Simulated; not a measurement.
# KBr: LDA, GGA and meta-GGA on one cell

How much do pressure and electronic structure of KBr hang on the functional? The cell is held and solved under LDA, PBEsol, r²SCAN. Some runs scale the volume too.

The COD entry's cell or inner coordinates are ideal or old and differ from later refinements, so a difference from it is no clean test against experiment.

Program: an electronic-structure code. Level of theory: DFT, scalar-relativistic, functionals as named in each step. These are calculated values, not measurements.

## 1. Starting point

Symmetry: Fm-3m, No. 225, cubic system. Conventional cell: a = 6.585 Å, b = 6.585 Å, c = 6.585 Å, α = 90.00°, β = 90.00°, γ = 90.00°. K (site symmetry m-3m) has 6 Br at 3.29 Å as nearest neighbours. Br (site symmetry m-3m) is surrounded by 6 K at 3.29 Å.

Coordinates:

```xyz
2
Lattice="0.0000 3.2925 3.2925 3.2925 0.0000 3.2925 3.2925 3.2925 0.0000" Properties=species:S:1:pos:R:3 pbc="T T T"
K     0.0000    0.0000    0.0000
Br    3.2925    3.2925    3.2925
```

Atoms are numbered in the order of the input: K1, Br2.

## 2. LDA, LAPW

File input.yaml:

```yaml
crystal:
  lattice:
    - [0.0, 3.2925, 3.2925]
    - [3.2925, 0.0, 3.2925]
    - [3.2925, 3.2925, 0.0]
  atoms:
    - { symbol: K, position: [0.0, 0.0, 0.0] }
    - { symbol: Br, position: [0.5, 0.5, 0.5] }
kpoints:
  mp_grid: { grid: [6, 6, 6] }
  band_path:
    path:
      - [0.0, 0.0, 0.0]
      - [0.5, 0.0, 0.5]
      - [0.625, 0.25, 0.625]
      - [0.375, 0.375, 0.75]
      - [0.0, 0.0, 0.0]
      - [0.5, 0.5, 0.5]
      - [0.5, 0.25, 0.75]
      - [0.5, 0.0, 0.5]
    npoints: 5
scf:
  occupations: { method: fermi_dirac, width: 0.01 }
hamiltonian:
  xc: lda
  pseudopotentials: { kind: all_electron, lapw: { basis_error: 0.001 } }
output:
  forces: true
  stress: true
  eigenvalues: true
```

The log of the run, shortened:

```text
LAPW: plane waves up to 5.809 Å⁻¹, error target 1.0e-3 eV per atom; small_component_spin mean_spin; K in spheres of 1.655 Å, 9 of its electrons in bands, Dirac shells []; Br in spheres of 1.637 Å, 25 of its electrons in bands, Dirac shells []
[...]
Pseudopotentials: kind: all_electron
Pseudopotential: K, LAPW, valence charge 9, Koelling and Harmon's equation, gaussian nucleus
Pseudopotential: Br, LAPW, valence charge 25, Koelling and Harmon's equation, gaussian nucleus
Functional definition: SPW92
[...]
Crystal: 2 atoms, lattice volume = 71.385 Å³
Basis set: ecut = 128.58354144348607 eV, 259 PW (Γ), exchange–correlation at level 2
Bands: 21, of which v1, the nominal top of the filled ones, is band 17 counted from 1 (16 counted from 0)
Symmetry: 48 space group operations
Space group: Fm-3m (ITA 225), of the structure as read, at distance tolerance 4.1e-5 Å
k-points: 16 of 216
[...]
SCF iter   1: F=—  HF=-87182.803395 eV  |F-HF|=—  |Δ(HF+E_count)|=         —  Δρ=1.35e-2  dr2=3.37e-1  ethr=9.93e-4  ⟨swp⟩=2.2  Hψ=2151  notcnv=0
[...]
SCF iter   7: F=-87182.620828 eV  HF=-87182.620828 eV  |F-HF|=5.82e-11  |Δ(HF+E_count)|=   2.99e-8  Δρ=4.33e-7  dr2=1.55e-10  ethr=3.56e-11  ⟨swp⟩=3.0  Hψ=1102  notcnv=0
[...]
NSCF: frozen V_eff on 36 k-points
SCF converged after 7 iterations
Free energy (F): -87182.620828 eV
[...]
E sigma→0 (E₀):  -87182.620828 eV
Fermi energy:    3.939337 eV
[...]
--- Forces (eV/Å), atoms counted from 1 ---
  atom   1  K     -0.00000000    -0.00000000    -0.00000000
  atom   2  Br     0.00000000    -0.00000000     0.00000000
[...]
--- Stress (GPa, compression-positive) ---
       -1.563886       0.000000      -0.000000
        0.000000      -1.563886      -0.000000
       -0.000000      -0.000000      -1.563886
  P = ⅓ Tr σ = -1.5639 GPa (-15.639 kbar)
--- Band table (eV; the first three rows and the last of 16) ---
  k-point 0: bands = ["-226.5785", "-162.5897", "-162.5897", "-162.5897", "-56.4521", "-56.4521", "-56.4510", "-56.4510", "-56.4510", "-25.5317", "-10.4671", "-9.2051", "-9.2051", "-9.2051", "1.9097", "1.9097", "1.9097", "5.9580", "9.2670", "9.2670", "9.2670"]
[...]
```

It took 7.3 s on 1 thread, shared host.

Result: pressure -1.56 GPa; gap 4.05 eV, direct at Γ.

## 3. LDA, PAW

input.yaml: that of step 2 with these lines changed.

```diff
@@ -25,3 +25,3 @@
   xc: lda
-  pseudopotentials: { kind: all_electron, lapw: { basis_error: 0.001 } }
+  pseudopotentials: { kind: paw }
 output:
@@ -30 +30,2 @@
   eigenvalues: true
+  efg: { contact_densities: true }
```

The log of the run, shortened:

```text
[...]
Pseudopotentials: kind: paw
Pseudopotential: K, paw, valence charge 9, recommended cutoff 420 eV (normal)
Pseudopotential: Br, paw, valence charge 7, recommended cutoff 420 eV (normal)
[... 1 set-up line as earlier in the session ...]
[...]
Crystal: 2 atoms, lattice volume = 71.385 Å³
Basis set: ecut = 420 eV, 1411 PW (Γ)
Bands: 12, of which v1, the nominal top of the filled ones, is band 8 counted from 1 (7 counted from 0)
[... 2 set-up lines as earlier in the session ...]
k-points: 16 of 216
[...]
SCF iter   1: F=—  HF=-4193.605043 eV  |F-HF|=—  |Δ(HF+E_count)|=         —  Δρ=4.69e-3  dr2=9.47e-3  ethr=1.77e-3  ⟨swp⟩=6.7  Hψ=1344  notcnv=0
[...]
SCF iter   6: F=-4193.601738 eV  HF=-4193.601738 eV  |F-HF|=3.07e-8  |Δ(HF+E_count)|=   3.72e-9  Δρ=5.75e-6  dr2=3.73e-8  ethr=4.97e-10  ⟨swp⟩=3.1  Hψ=808  notcnv=0
[...]
Fermi energy:    2.863065 eV
[...]
--- Forces (eV/Å), atoms counted from 1 ---
  atom   1  K     -0.00000000     0.00000000     0.00000000
  atom   2  Br     0.00000000     0.00000000    -0.00000000
[...]
--- Stress (GPa, compression-positive) ---
       -1.564384       0.000000      -0.000000
        0.000000      -1.564384      -0.000000
       -0.000000       0.000000      -1.564384
  P = ⅓ Tr σ = -1.5644 GPa (-15.644 kbar)
--- PAW observables at the nuclei: V_zz in 10²¹ V/m², potentials from the cell's mean, atoms counted from 1 ---
  atom   1  K  V_zz =    +0.000000   η = 0.0000   by run symmetry: forbidden
            electrostatic potential = -2062.818276 V   contact ρ = 34516.744836 e/Å³
  atom   2  Br V_zz =    +0.000000   η = 0.0000   by run symmetry: forbidden
            electrostatic potential = -4904.854855 V   contact ρ = 291859.755908 e/Å³
--- Band table (eV; the first three rows and the last of 16) ---
  k-point 0: bands = ["-26.6105", "-11.5417", "-10.2863", "-10.2863", "-10.2863", "0.8337", "0.8337", "0.8337", "4.8815", "8.1911", "8.1911", "8.1911"]
[...]
```

It took 4.6 s on 1 thread, shared host.

In short: pressure -1.56 GPa; gap 4.05 eV, direct at Γ.

## 4. PBEsol, LAPW

input.yaml: that of step 3 with these lines changed.

```diff
@@ -24,4 +24,4 @@
 hamiltonian:
-  xc: lda
-  pseudopotentials: { kind: paw }
+  xc: pbesol
+  pseudopotentials: { kind: all_electron, lapw: { basis_error: 0.001 } }
 output:
@@ -30,2 +30 @@
   eigenvalues: true
-  efg: { contact_densities: true }
```

The log of the run, shortened:

```text
LAPW: plane waves up to 5.817 Å⁻¹, error target 1.0e-3 eV per atom; small_component_spin mean_spin; K in spheres of 1.659 Å, 9 of its electrons in bands, Dirac shells []; Br in spheres of 1.633 Å, 25 of its electrons in bands, Dirac shells []
[...]
[... 3 set-up lines as earlier in the session ...]
Functional definition: PBEsol
[...]
Crystal: 2 atoms, lattice volume = 71.385 Å³
Basis set: ecut = 128.90453597514116 eV, 259 PW (Γ), exchange–correlation at level 2
Bands: 21, of which v1, the nominal top of the filled ones, is band 17 counted from 1 (16 counted from 0)
[... 2 set-up lines as earlier in the session ...]
k-points: 16 of 216
[...]
the basis was enlarged: its passes take 28.0 KiB over the memory plan, 1 of 1 planned eigensolver slots
[...]
SCF iter   7: F=-87244.819019 eV  HF=-87244.819019 eV  |F-HF|=2.31e-9  |Δ(HF+E_count)|=   3.53e-8  Δρ=1.27e-6  dr2=2.02e-9  ethr=4.87e-11  ⟨swp⟩=3.0  Hψ=1152  notcnv=0
[...]
NSCF: frozen V_eff on 36 k-points
SCF converged after 7 iterations
Free energy (F): -87244.819019 eV
[...]
E sigma→0 (E₀):  -87244.819019 eV
Fermi energy:    4.254775 eV
[...]
--- Forces (eV/Å), atoms counted from 1 ---
  atom   1  K      0.00000000     0.00000000    -0.00000000
  atom   2  Br    -0.00000000    -0.00000000    -0.00000000
[...]
--- Stress (GPa, compression-positive) ---
       -0.236126       0.000000      -0.000000
        0.000000      -0.236126       0.000000
       -0.000000       0.000000      -0.236126
  P = ⅓ Tr σ = -0.2361 GPa (-2.361 kbar)
--- Band table (eV; the first three rows and the last of 16) ---
[... band rows left out ...]
[...]
```

It took 8 s on 1 thread, shared host.

In short: pressure -0.24 GPa; gap 4.30 eV, direct at Γ.

## 5. PBEsol, PAW

input.yaml: that of step 4 with these lines changed.

```diff
@@ -25,3 +25,3 @@
   xc: pbesol
-  pseudopotentials: { kind: all_electron, lapw: { basis_error: 0.001 } }
+  pseudopotentials: { kind: paw }
 output:
@@ -30 +30,2 @@
   eigenvalues: true
+  efg: { contact_densities: true }
```

The log of the run:

```text
Engine: dft
[... 4 set-up lines as earlier in the session ...]
  exchange = pbesol_x
  correlation = pbesol_c
Crystal: 2 atoms, lattice volume = 71.385 Å³
Basis set: ecut = 420 eV, 1411 PW (Γ), exchange–correlation on 64×64×64 points (8 copies of the dense FFT grid, shifted against one another)
Bands: 12, of which v1, the nominal top of the filled ones, is band 8 counted from 1 (7 counted from 0)
[... 2 set-up lines as earlier in the session ...]
k-points: 16 of 216
Non-local potential: K, projectors of the file, l = 0: 3, l = 1: 2, l = 2: 2
Non-local potential: Br, projectors of the file, l = 0: 2, l = 1: 2, l = 2: 2
PAW form: soft (Blöchl's): semilocal exchange-correlation on the pseudo side does not see the compensation charge
PAW frozen core: K, regenerated for the run's functional, and the local potential with it (the file was generated under x = pbe(κ = 0.804, μ = 0.2195149727645171), c = pbe(β = 0.06672455060314922))
PAW frozen core: Br, regenerated for the run's functional, and the local potential with it (the file was generated under x = pbe(κ = 0.804, μ = 0.2195149727645171), c = pbe(β = 0.06672455060314922))
PAW one-centre angular grid: K, 110 points (default); XC on 64 Gauss nodes
PAW one-centre angular grid: Br, 110 points (default); XC on 64 Gauss nodes
Initial density: superposition of atomic densities (neutral atoms: chi_scale 0, normalization atom), corrected by the library's trained network
Initial wavefunctions: pseudopotential atomic-orbital guess
Functional: x = pbesol(κ = 0.804, μ = 0.12345679012345678), c = pbesol(β = 0.046)
SCF iter   1: F=—  HF=-4255.984541 eV  |F-HF|=—  |Δ(HF+E_count)|=         —  Δρ=1.97e-3  dr2=2.73e-3  ethr=1.77e-3  ⟨swp⟩=6.9  Hψ=1352  notcnv=0
preconditioner: auto → none  [insulator: Δε(μ)=4.275 eV  Ē_g=14.636 eV  σ=0.010 eV  W_gap=1.00  n_scr=14 (ndim 8)  ℏωp=16.4 eV  f_vac=0.054  D(μ)=0.00/eV (n_scr^D=0)  ε∞_Penn≈2.3]
SCF iter   2: F=—  HF=-4255.983392 eV  |F-HF|=—  |Δ(HF+E_count)|=   1.15e-3  Δρ=7.74e-4  dr2=2.85e-4  ethr=1.71e-5  ⟨swp⟩=2.4  Hψ=502  notcnv=0
SCF iter   3: F=—  HF=-4255.983385 eV  |F-HF|=—  |Δ(HF+E_count)|=   6.32e-6  Δρ=2.18e-4  dr2=1.80e-5  ethr=1.78e-6  ⟨swp⟩=2.0  Hψ=273  notcnv=0
SCF iter   4: F=—  HF=-4255.983382 eV  |F-HF|=—  |Δ(HF+E_count)|=   3.57e-6  Δρ=6.07e-5  dr2=4.33e-6  ethr=1.13e-7  ⟨swp⟩=2.0  Hψ=304  notcnv=0
iter 5 did not close the SCF: its close was put off for the readings that it lacked (scf_convergence_deferred on its scf_iter line)
SCF iter   5: F=-4255.983381 eV  HF=-4255.983381 eV  |F-HF|=1.38e-8  |Δ(HF+E_count)|=   8.55e-7  Δρ=6.74e-6  dr2=4.49e-8  ethr=2.71e-8  ⟨swp⟩=2.1  Hψ=244  notcnv=0
SCF iter   6: F=-4255.983381 eV  HF=-4255.983381 eV  |F-HF|=4.30e-9  |Δ(HF+E_count)|=   5.32e-9  Δρ=2.11e-6  dr2=5.24e-9  ethr=2.80e-10  ⟨swp⟩=3.0  Hψ=733  notcnv=0
SCF 1 converged in 6 iterations: F = -4255.983381 eV  dr2 = 5.24e-9
NSCF: frozen V_eff on 36 k-points
SCF converged after 6 iterations
Free energy (F): -4255.983381 eV
Harris-Foulkes:  -4255.983381 eV  (|F-HF|=4.30e-9)
Internal energy: -4255.983381 eV  (E = F + TS)
E sigma→0 (E₀):  -4255.983381 eV
Fermi energy:    3.180544 eV
--- Per-component energies (eV) ---
  E_band       = -133.327456
  E_kinetic    = 387.897954
  E_local      = -836.149701  (includes V_loc(G=0)·N_el)
  E_nonlocal   = 84.020329
  E_hartree    = 270.105071
  E_xc         = -395.713653
  E_vxc        = -268.384732  (∫ρ·V_xc dr)
  E_paw        = -2964.535395  (= ΣΔE_a)
  E_vpaw       = -40.921051  (= ΣTr[D̂ρ^β])
  E_aug_tail   = -0.000004  (compensation charges beyond the density's cutoff)
  E_ewald      = -801.808137
  E_core_change = 0.200155  (= ΣΔE_core)
  E_smearing   = -0.000000  (= −TS)
  E_closure    = -0.000000  (closes the sum)
  Σ components = -4255.983381   (vs F -4255.983381, Δ=0.00e0)
--- Forces (eV/Å), atoms counted from 1 ---
  atom   1  K     -0.00000000     0.00000000    -0.00000000
  atom   2  Br     0.00000000    -0.00000000    -0.00000000
  max |Σ_I F_I| component: 1.20e-29 eV/Å
--- Stress (GPa, compression-positive) ---
       -0.233565      -0.000000       0.000000
        0.000000      -0.233565      -0.000000
        0.000000      -0.000000      -0.233565
  P = ⅓ Tr σ = -0.2336 GPa (-2.336 kbar)
--- PAW observables at the nuclei: V_zz in 10²¹ V/m², potentials from the cell's mean, atoms counted from 1 ---
  atom   1  K  V_zz =    +0.000000   η = 0.0000   by run symmetry: forbidden
            electrostatic potential = -2062.672335 V   contact ρ = 34665.545147 e/Å³
  atom   2  Br V_zz =    -0.000000   η = 0.0000   by run symmetry: forbidden
            electrostatic potential = -4904.634138 V   contact ρ = 292707.288573 e/Å³
--- Band table (eV; the first three rows and the last of 16) ---
  k-point 0: bands = ["-26.5688", "-11.2913", "-10.1146", "-10.1146", "-10.1146", "1.0259", "1.0259", "1.0259", "5.3242", "8.5589", "8.5589", "8.5589"]
  k-point 1: bands = ["-26.5672", "-11.3372", "-10.1161", "-10.1161", "-10.0510", "0.6439", "0.9337", "0.9337", "5.9933", "8.4012", "8.8867", "8.8867"]
  k-point 2: bands = ["-26.5642", "-11.4176", "-10.1190", "-10.1190", "-9.9342", "0.0522", "0.7609", "0.7609", "7.0994", "8.6532", "9.7609", "9.7609"]
  k-point 15: bands = ["-26.5609", "-11.2599", "-10.1970", "-10.1676", "-10.0560", "0.2959", "0.5332", "0.5634", "7.5089", "8.8810", "9.2194", "10.2135"]
```

Run time: 5.7 s. Hardware: 1 thread, shared host.

This run gives: pressure -0.23 GPa; gap 4.30 eV, direct at Γ.

(Part 1 of 2 ends here.)
